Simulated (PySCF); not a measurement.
# One shape, several levels: doublet [C4H8O3]+

Wanted: a comparison of 4 runs (UHF/STO-3G, UHF/3-21G, UB3LYP/6-31G*, USCS-MP2/6-31G*) of doublet [C4H8O3]+. The job is set up through a Python script.

The calculation is run with PySCF 2.14.0.

1 further run of the same task is left out (set aside as unsound or not needed).

**1. The structure to begin with**

[C4H8O3]+ has 15 atoms, charge +1, and is taken as a doublet. SMILES of the parent species: `COC1OCCO1`. The coordinates come from a GFN2-xTB relaxation. This is one conformer, not always the lowest. That shape belongs to the parent species and isn't relaxed for this state.

Bond lengths: C1–O2 1.411 Å, O2–C3 1.395 Å, C3–O4 1.394 Å, O4–C5 1.419 Å, C5–C6 1.544 Å, C3–O7 1.377 Å, C6–O7 1.420 Å, C1–H8 1.087 Å, C1–H9 1.096 Å, C1–H10 1.094 Å, C3–H11 1.102 Å, C5–H12 1.091 Å, C5–H13 1.094 Å, C6–H14 1.090 Å, C6–H15 1.094 Å. Some angles: C1–O2–C3 113.9°, O2–C3–O4 112.0°, O2–C3–O7 109.0°, O4–C3–O7 106.8°, C3–O4–C5 106.2°, O4–C5–C6 104.0°, C5–C6–O7 103.7°, C3–O7–C6 106.0°, O2–C1–H8 106.0°, O2–C1–H9 110.7°.

**2. The energy at UHF/STO-3G (run 1)**

File calc.py:

```python
from pyscf import gto, scf

mol = gto.M(
    atom='''
C        0.482830      -1.458910       1.746170
O       -0.175120      -1.154480       0.535480
C        0.610000      -0.440470      -0.369980
O        0.802070       0.880260       0.033330
C       -0.332180       1.602710      -0.420460
C       -0.942000       0.693030      -1.509310
O       -0.034430      -0.395820      -1.585920
H       -0.238460      -2.004700       2.349290
H        1.363980      -2.083030       1.560840
H        0.792330      -0.546250       2.264050
H        1.597900      -0.915650      -0.485470
H        0.020680       2.559920      -0.806060
H       -1.031680       1.767440       0.404300
H       -0.980360       1.159700      -2.493930
H       -1.935550       0.336250      -1.222340
''',
    basis='sto-3g',
    spin=1,
    charge=1,
    max_memory=1860,
    verbose=3,
)

hf = scf.UHF(mol)
hf.conv_tol = 1e-10
hf.kernel()
if not hf.converged:
    hf = hf.newton().run(hf.mo_coeff, hf.mo_occ)

etot = hf.e_tot
print('E = %.10f Eh' % etot)
```

The run is started by

```sh
$ OMP_NUM_THREADS=1 python calc.py
```

Output:

```text
converged SCF energy = -375.550111566355  <S^2> = 0.7861834  2S+1 = 2.0358619
E = -375.5501115664 Eh
```

It took 1.9 s on 1 thread of Intel Xeon Platinum 8175M at 2.50GHz (Skylake/Cascade Lake), shared host; peak memory 0.1 GiB.

**3. A single-point energy at UHF/3-21G (run 2)**

File input.py:

```python
from pyscf import gto, scf

molecule = gto.Mole()
molecule.atom = '''
C    0.482830  -1.458910   1.746170
O   -0.175120  -1.154480   0.535480
C    0.610000  -0.440470  -0.369980
O    0.802070   0.880260   0.033330
C   -0.332180   1.602710  -0.420460
C   -0.942000   0.693030  -1.509310
O   -0.034430  -0.395820  -1.585920
H   -0.238460  -2.004700   2.349290
H    1.363980  -2.083030   1.560840
H    0.792330  -0.546250   2.264050
H    1.597900  -0.915650  -0.485470
H    0.020680   2.559920  -0.806060
H   -1.031680   1.767440   0.404300
H   -0.980360   1.159700  -2.493930
H   -1.935550   0.336250  -1.222340
'''
molecule.verbose = 3
molecule.charge = 1
molecule.basis = '3-21g'
molecule.max_memory = 1860
molecule.spin = 1
molecule.build()

myscf = scf.UHF(molecule)
myscf.conv_tol = 1e-10
myscf.kernel()
if not myscf.converged:
    myscf = myscf.newton().run(myscf.mo_coeff, myscf.mo_occ)

e_tot = myscf.e_tot
print('E(%s) = %.9f' % ('HF', e_tot))
```

The run is started by

```sh
$ OMP_NUM_THREADS=1 python input.py
```

Output:

```text
converged SCF energy = -378.191274899567  <S^2> = 0.77626307  2S+1 = 2.0260929
E(HF) = -378.191274900
```

It took 3.3 s on 1 thread of Intel Xeon Platinum 8175M at 2.50GHz (Skylake/Cascade Lake), shared host; peak memory 0.14 GiB.

Run 3 isn't shown in full; the table further down has it.

**4. A single-point energy at USCS-MP2/6-31G(d) (spherical functions) (run 4)**

File start.xyz:

```xyz
15

C      0.482830    -1.458910     1.746170
O     -0.175120    -1.154480     0.535480
C      0.610000    -0.440470    -0.369980
O      0.802070     0.880260     0.033330
C     -0.332180     1.602710    -0.420460
C     -0.942000     0.693030    -1.509310
O     -0.034430    -0.395820    -1.585920
H     -0.238460    -2.004700     2.349290
H      1.363980    -2.083030     1.560840
H      0.792330    -0.546250     2.264050
H      1.597900    -0.915650    -0.485470
H      0.020680     2.559920    -0.806060
H     -1.031680     1.767440     0.404300
H     -0.980360     1.159700    -2.493930
H     -1.935550     0.336250    -1.222340
```

File job.py:

```python
from pyscf import gto, scf, mp

system = gto.Mole()
system.atom = 'start.xyz'
system.max_memory = 1860
system.basis = '6-31g*'
system.spin = 1
system.verbose = 3
system.charge = 1
system.build()

mf = scf.UHF(system)
mf.conv_tol = 1e-10
mf.kernel()
if not mf.converged:
    mf = mf.newton().run(mf.mo_coeff, mf.mo_occ)

pt = mp.MP2(mf, frozen=7).run()
energy = mf.e_tot + 1.2 * pt.e_corr_os + pt.e_corr_ss / 3
print('Final energy', energy)
```

The run is started by

```sh
$ OMP_NUM_THREADS=1 python job.py
```

Output:

```text
converged SCF energy = -380.304764288107  <S^2> = 0.7825744  2S+1 = 2.0323134
E(UMP2) = -381.370190382408  E_corr = -1.06542609430157
E(SCS-UMP2) = -381.33380848299  E_corr = -1.0290441948838
Final energy -381.3338084829905
```

It took 17 s on 1 thread of Intel Xeon Platinum 8175M at 2.50GHz (Skylake/Cascade Lake), shared host; peak memory 0.43 GiB.

**5. Overview of the runs**

| run | level | integration grid | frozen core orbitals | energy (Eh) | HOMO energy (eV) | LUMO energy (eV) | ⟨S²⟩ | wall time |
| --- | --- | --- | --- | --- | --- | --- | --- | --- |
| 1 | UHF/STO-3G | – | – | -375.550112 | -13.95 | -5.99 | 0.786 | 1.9 s |
| 2 | UHF/3-21G | – | – | -378.191275 | -16.05 | -9.23 | 0.776 | 3.3 s |
| 3 | UB3LYP/6-31G* (spherical functions) | 5 | – | -382.530344 | -13.55 | -11.69 | 0.754 | 1.9 min |
| 4 | USCS-MP2/6-31G* (spherical functions) | – | 7 | -381.333808 | -16.07 | -9.05 | 0.783 | 17 s |

**6. Results**

| quantity | value |
| --- | --- |
| run 4: total energy | -381.33381 Eh |
| run 4: HOMO energy (Hartree–Fock orbitals) (highest over α and β) | -16.07 eV |
| run 4: LUMO energy (Hartree–Fock orbitals) (lowest over α and β) | -9.05 eV |
| run 4: correlation energy (7 core orbitals frozen) | -1029.0 mEh |
| run 4: ⟨S²⟩ of the reference determinant | 0.783 |

In run 1 the basis is minimal, so the values are rough. All runs together took 2.3 min, the longest 1.9 min.
